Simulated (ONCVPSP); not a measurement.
**Pseudopotential generation for Cl: ONCV, PBE**

Task: generate the file, and judge it by its errors in other configurations, its logarithmic derivatives, its ghosts and its cutoff.

Program: ONCVPSP 4.0.1. Reference atom: PBE, scalar-relativistic, spherical and spin-unpolarised. All values are calculated.

## (1) The design

Typed settings, in words:

- element: chlorine (Cl, Z = 17)
- type: optimised norm-conserving Vanderbilt (ONCV)
- frozen core: [Ne]
- valence charge: 7
- reference configuration: 3s2 3p5
- partial waves: 3s: rc 1.15 bohr, ncon 5, nbas 10, qcut 5.6 1/bohr, 2 projectors, debl 2.9 Ha; 3p: rc 1.00 bohr, ncon 4, nbas 7, qcut 7.6 1/bohr, 2 projectors, debl 0.8 Ha; d scattering state at 0.25 Ha: rc 1.20 bohr, ncon 4, nbas 8, qcut 6.8 1/bohr, 2 projectors, debl 0.3 Ha
- local potential: polynomial inside 0.75 bohr (lpopt 5, dvloc0 1 Ha)
- core correction: not asked for

## (2) The generation run

Cl.dat

```
# ATOM AND REFERENCE CONFIGURATION
# atsym  z   nc   nv     iexc    psfile
  Cl 17.00    3    2        4      upf
#
#   n    l    f
    1    0    2.00
    2    0    2.00
    2    1    6.00
    3    0    2.00
    3    1    5.00
#
# PSEUDOPOTENTIAL AND OPTIMIZATION
# lmax
    2
#
#   l,   rc,      ep,       ncon, nbas, qcut
    0    1.15    0.00    5   10    5.60
    1    1.00    0.00    4    7    7.60
    2    1.20    0.25    4    8    6.80
#
# LOCAL POTENTIAL
# lloc, lpopt,  rc(5),   dvloc0
    4    5    0.75    1.00
#
# VANDERBILT-KLEINMAN-BYLANDER PROJECTORs
# l, nproj, debl
    0    2    2.90
    1    2    0.80
    2    2    0.30
#
# MODEL CORE CHARGE
# icmod, fcfact, rcfact
    0    0.00    0.00
#
# LOG DERIVATIVE ANALYSIS
# epsh1, epsh2, depsh
   -2.00    5.00    0.02
#
# OUTPUT GRID
# rlmax, drl
    6.00    0.01
#
# TEST CONFIGURATIONS
# ncnf
    4
# nvcnf
#   n    l    f
    2
    3    0    2.00
    3    1    4.00
#
    2
    3    0    2.00
    3    1    3.00
#
    2
    3    0    2.00
    3    1    2.00
#
    2
    3    0    2.00
    3    1    1.00
#
```

Started as:

```console
$ oncvpsp.x < Cl.dat > Cl.out
```

Output in Cl.out (without the consistency checks and plot data):

```text
ONCVPSP  (Optimized Norm-Conservinng Vanderbilt PSeudopotential)
scalar-relativistic version 4.0.1

#   n    l    f        energy (Ha)
    1    0    2.00    -1.0110868E+02
    2    0    2.00    -9.2864454E+00
    2    1    6.00    -7.0422518E+00
    3    0    2.00    -7.6041725E-01
    3    1    5.00    -3.1586689E-01

Reference configufation results
  iterations    23
  all-electron total energy (Ha)   -4.61433302D+02

Begin loop to  construct optimized pseudo wave functions
and semi-local pseudopoentials for all angular momenta

   Wellstate for l =  0  n =  5
     eigenvalue =   2.1396
     asymptotic potential =   2.6396
     half-point radius =  3.4095

Calculating optimized projector #   1

 for l=   0

    Fraction of norm inside rc  0.265206
    Optimizing pswf for qcut=   5.60 a_B^-1,  ecut=  15.66 Ha
    Residual kinetic energy error=  1.34D-03 Ha

    Energy error per electron        Cutoff
         Ha          eV             Ha
         0.01000     0.27211       10.97
         0.00100     0.02721       22.34
         0.00010     0.00272      199.43
         0.00001     0.00027      232.31

Calculating optimized projector #   2

 for l=   0

    Fraction of norm inside rc  0.068461
    Optimizing pswf for qcut=   5.60 a_B^-1,  ecut=  15.66 Ha
    Residual kinetic energy error=  8.73D-03 Ha

    Energy error per electron        Cutoff
         Ha          eV             Ha
         0.01000     0.27211       13.70
         0.00100     0.02721      164.98
         0.00010     0.00272      275.81
         0.00001     0.00027      303.41

   Wellstate for l =  1  n =  4
     eigenvalue =   0.4841
     asymptotic potential =   0.9841
     half-point radius =  4.7935

Calculating optimized projector #   1

 for l=   1

    Fraction of norm inside rc  0.110635
    Optimizing pswf for qcut=   7.59 a_B^-1,  ecut=  28.79 Ha
    Residual kinetic energy error=  8.27D-03 Ha

    Energy error per electron        Cutoff
         Ha          eV             Ha
         0.01000     0.27211       25.58
         0.00100     0.02721      126.21
         0.00010     0.00272      152.95
         0.00001     0.00027      220.18

Calculating optimized projector #   2

 for l=   1

    Fraction of norm inside rc  0.042676
    Optimizing pswf for qcut=   7.59 a_B^-1,  ecut=  28.79 Ha
    Residual kinetic energy error=  1.88D-03 Ha

    Energy error per electron        Cutoff
         Ha          eV             Ha
         0.01000     0.27211        5.18
         0.00100     0.02721      100.19
         0.00010     0.00272      197.14
         0.00001     0.00027      258.76

   Wellstate for l =  2  n =  3
     eigenvalue =   0.2500
     asymptotic potential =   0.7500
     half-point radius =  5.5565

   Wellstate for l =  2  n =  4
     eigenvalue =   0.5500
     asymptotic potential =   1.0500
     half-point radius =  6.6092

Calculating optimized projector #   1

 for l=   2

    Fraction of norm inside rc  0.074484
    Optimizing pswf for qcut=   6.79 a_B^-1,  ecut=  23.09 Ha
    Residual kinetic energy error=  2.58D-03 Ha

    Energy error per electron        Cutoff
         Ha          eV             Ha
         0.01000     0.27211       16.93
         0.00100     0.02721       30.65
         0.00010     0.00272      144.48
         0.00001     0.00027      169.16

Calculating optimized projector #   2

 for l=   2

    Fraction of norm inside rc  0.080940
    Optimizing pswf for qcut=   6.79 a_B^-1,  ecut=  23.09 Ha
    Residual kinetic energy error=  3.04D-03 Ha

    Energy error per electron        Cutoff
         Ha          eV             Ha
         0.01000     0.27211       18.21
         0.00100     0.02721       28.42
         0.00010     0.00272      182.19
         0.00001     0.00027      218.02

Construct Vanderbilt / Kleinmman-Bylander projectors

B matrix Hermiticity error, ll=   0
   1   2   -1.7630E-04

  Orthonormal projector coefficients  3.6621E+01  6.2090E+00

B matrix Hermiticity error, ll=   1
   1   2    2.7764E-05

  Orthonormal projector coefficients -6.2830E+01  4.9676E+00

B matrix Hermiticity error, ll=   2
   1   2    4.5818E-06

  Orthonormal projector coefficients -1.2379E+02 -5.5859E+00

Pseudoatom total energy  -14.924921

Diagnostic tests using Vanderbilt-Kleinman-Bylander pseudopotentials
  1 or more projectors used as specified by nproj input data

   l    rcore       rmatch      e in        delta e   norm test  slope test

   0   1.1527921   1.1877934  -0.7604173  -0.0000049   1.0000444   1.0000057
   0   1.1527921   1.1877934   2.1395827   0.0000258   1.0003423   1.0003423

   1   1.0046099   1.0351120  -0.3158669   0.0000198   1.0000646   1.0000508
   1   1.0046099   1.0351120   0.4841331   0.0000592   1.0002130   1.0002130

   2   1.2020897   1.2385877   0.2500000   0.0000227   1.0000885   1.0000885
   2   1.2020897   1.2385877   0.5500000   0.0000244   1.0001024   1.0001024

 Testing for bound ghosts
   n   l    E NL Schr. Eq   E Basis Diag.   E Cutoff

   1   0       -0.760422       -0.737564    334.96

       1                       -5.512727    217.30  WARNING - GHOST(-)
   2   1       -0.315847       -0.186537    217.30

 Testing for highly-localized positive-energy ghosts
       l    <radius>/rc     E Basis Diag.   E Cutoff

       0        0.402967        4.722258    334.96  WARNING - GHOST(+)

       1        0.877322       94.822331    217.30  WARNING - GHOST(+)

Test configuration 0

   n   l     f        eae           eps        diff
   1   0  2.0000 -101.10868280
   2   0  2.0000   -9.28644538
   2   1  6.0000   -7.04225176
   3   0  2.0000   -0.76041725   -0.76042218   -4.92D-06
   3   1  5.0000   -0.31586689   -0.31584706    1.98D-05

    Total energies and differences
      AE_ref= -4.61433302D+02  AE_tst= -4.61433302D+02  dif=  0.00D+00
      PS_ref= -1.49249206D+01  PS_tst= -1.49249206D+01  dif= -3.91D-14
      PSP excitation error=  3.91D-14

Test configuration 1

   n   l     f        eae           eps        diff
   1   0  2.0000 -101.58997250
   2   0  2.0000   -9.75782389
   2   1  6.0000   -7.51474620
   3   0  2.0000   -1.17943899   -1.17941551    2.35D-05
   3   1  4.0000   -0.71388463   -0.71377547    1.09D-04

    Total energies and differences
      AE_ref= -4.61433302D+02  AE_tst= -4.60923400D+02  dif=  5.10D-01
      PS_ref= -1.49249206D+01  PS_tst= -1.44150234D+01  dif=  5.10D-01
      PSP excitation error=  5.65D-06

Test configuration 2

   n   l     f        eae           eps        diff
   1   0  2.0000 -102.16287788
   2   0  2.0000  -10.31132582
   2   1  6.0000   -8.07035097
   3   0  2.0000   -1.65066312   -1.65030994    3.53D-04
   3   1  3.0000   -1.16439521   -1.16386420    5.31D-04

    Total energies and differences
      AE_ref= -4.61433302D+02  AE_tst= -4.59988241D+02  dif=  1.45D+00
      PS_ref= -1.49249206D+01  PS_tst= -1.34800710D+01  dif=  1.44D+00
      PSP excitation error=  2.12D-04

Test configuration 3

   n   l     f        eae           eps        diff
   1   0  2.0000 -102.81896836
   2   0  2.0000  -10.93703232
   2   1  6.0000   -8.69929363
   3   0  2.0000   -2.16371979   -2.16234472    1.38D-03
   3   1  2.0000   -1.65791535   -1.65620740    1.71D-03

    Total energies and differences
      AE_ref= -4.61433302D+02  AE_tst= -4.58580469D+02  dif=  2.85D+00
      PS_ref= -1.49249206D+01  PS_tst= -1.20732325D+01  dif=  2.85D+00
      PSP excitation error=  1.14D-03

Test configuration 4

   n   l     f        eae           eps        diff
   1   0  2.0000 -103.55345251
   2   0  2.0000  -11.62888412
   2   1  6.0000   -9.39564964
   3   0  2.0000   -2.71129017   -2.70752194    3.77D-03
   3   1  1.0000   -2.18760453   -2.18322713    4.38D-03

    Total energies and differences
      AE_ref= -4.61433302D+02  AE_tst= -4.56660580D+02  dif=  4.77D+00
      PS_ref= -1.49249206D+01  PS_tst= -1.01560871D+01  dif=  4.77D+00
      PSP excitation error=  3.89D-03
```

Run time: 3.4 s. Hardware: 1 thread of Intel Xeon Platinum 8488C, shared host.

All-electron and pseudo partial waves u(r) = r·R(r), from the program's wave files:

```csv
r (bohr),3p AE,3p PS
0.060,-0.0966,0.0063
0.120,-0.2369,0.0237
0.180,-0.3296,0.0483
0.240,-0.3601,0.0773
0.300,-0.3366,0.1108
0.360,-0.2746,0.1504
0.420,-0.1876,0.1967
0.480,-0.0870,0.2470
0.540,0.0188,0.2957
0.600,0.1239,0.3379
0.660,0.2243,0.3733
0.720,0.3174,0.4065
0.780,0.4017,0.4446
0.840,0.4768,0.4916
0.900,0.5427,0.5454
0.960,0.5993,0.5993
1.020,0.6469,0.6469
1.080,0.6859,0.6859
1.140,0.7170,0.7170
1.200,0.7407,0.7407
1.260,0.7578,0.7578
1.320,0.7690,0.7690
1.380,0.7750,0.7750
1.440,0.7764,0.7764
1.500,0.7739,0.7738
1.560,0.7679,0.7678
```

## (3) Transferability, from the output's test configurations

The tests as a table, with energies relative to 3s2 3p5.

```csv
valence configuration,charge,ΔE all-electron (eV),error AE − PS (meV)
3s2 3p4,+1,13.875,+0.2
3s2 3p3,+2,39.322,+5.8
3s2 3p2,+3,77.629,+31
3s2 3p1,+4,129.872,+106
```

## (4) Scattering by logarithmic derivatives

Taken from the files of the generation run. The phase is arctan(r·R′/R) of the radial function R, unwrapped, with energies in Ha. A pole is an energy at which the radial function vanishes at the test radius. The pseudo phase is shifted by a multiple of π to meet the all-electron one at the reference energy. Levels narrower than the energy grid can be missing from the poles. The last column is the largest difference on the grid between −0.5 and +0.5 Ha.

| channel | radius (bohr) | reference (Ha) | poles AE | poles PS | window around the reference with phases within 0.05 rad (Ha) | largest difference near zero (rad) |
| --- | --- | --- | --- | --- | --- | --- |
| s | 1.17 | -0.76 | none | 4.45 | below 4.4 | 0.000 |
| p | 1.02 | -0.32 | none | none | the whole range | 0.000 |
| d | 1.22 | 0.25 | 4.34 | 4.25 | the whole range | 0.000 |

Phases (rad) along the scan:

```csv
E (Ha),s AE,s PS,p AE,p PS
-1.98,0.290,0.286,0.798,0.799
-1.62,0.049,0.048,0.701,0.702
-1.26,-0.213,-0.214,0.583,0.584
-0.90,-0.465,-0.465,0.440,0.440
-0.54,-0.680,-0.681,0.268,0.268
-0.18,-0.853,-0.853,0.072,0.072
0.18,-0.987,-0.987,-0.139,-0.139
0.54,-1.090,-1.091,-0.347,-0.347
0.90,-1.172,-1.172,-0.536,-0.536
1.26,-1.237,-1.238,-0.699,-0.699
1.62,-1.291,-1.291,-0.834,-0.834
1.98,-1.335,-1.335,-0.945,-0.944
2.34,-1.373,-1.373,-1.035,-1.034
2.70,-1.405,-1.405,-1.109,-1.107
3.06,-1.433,-1.434,-1.170,-1.169
3.42,-1.458,-1.461,-1.222,-1.220
3.78,-1.481,-1.487,-1.266,-1.263
4.14,-1.501,-1.518,-1.304,-1.301
4.50,-1.520,-1.594,-1.337,-1.333
4.86,-1.538,-4.580,-1.366,-1.361
```

## (5) Convergence and ghost test

From the same output: the cutoffs (Ha) at which the residual kinetic energy of the hardest occupied pseudo-wave falls to 1 and 0.1 mHa per electron are 126 Ha and 199 Ha.

The program's own ghost test: GHOST(-) flagged for p at -150.0 eV; GHOST(+) flagged for s at 128.5 eV, p at 2580.2 eV.

Cutoff (Ha) at which the first wave of each channel reaches a given error (Ha per electron):

```csv
error,s,p,d
1.0e-02,11.0,25.6,16.9
3.2e-03,13.3,71.0,22.1
1.0e-03,22.3,126.2,30.7
3.2e-04,117.7,141.1,89.5
1.0e-04,199.4,152.9,144.5
3.2e-05,219.4,193.4,158.6
1.0e-05,232.3,220.2,169.2
```

## (6) What came out

| quantity | value |
| --- | --- |
| cutoffs for 1 and 0.1 mHa per electron, occupied waves | 126 Ha and 199 Ha |
| bound ghosts | p at -150.01 eV |
| GHOST(+) flags | s at 128 eV, p at 2580 eV |
| largest test error (AE − PS) | +106 meV, for 3s2 3p1 |
| largest phase difference near zero energy, channels read | 0.000 rad |

What this shows: It has a bound ghost (p), a state that the atom doesn't have, and that rules the file out. By total energies transferability is fair for so large an energy: the largest error is 106 meV on 129.9 eV, for 3s2 3p1. That test lies far up in energy; among those under 40 eV, nearer to bonding, the largest error is 5.8 meV. By its cutoff, 126 Ha for the looser tolerance, it is very hard. At the looser tolerance the 3p wave is the slowest; 3s needs 22 Ha. Near zero energy the phases of the channels with partial waves agree within 0.001 rad. The program also flags highly localised states, GHOST(+) (s, p). These are tests on the free atom; a crystal test is still owed.
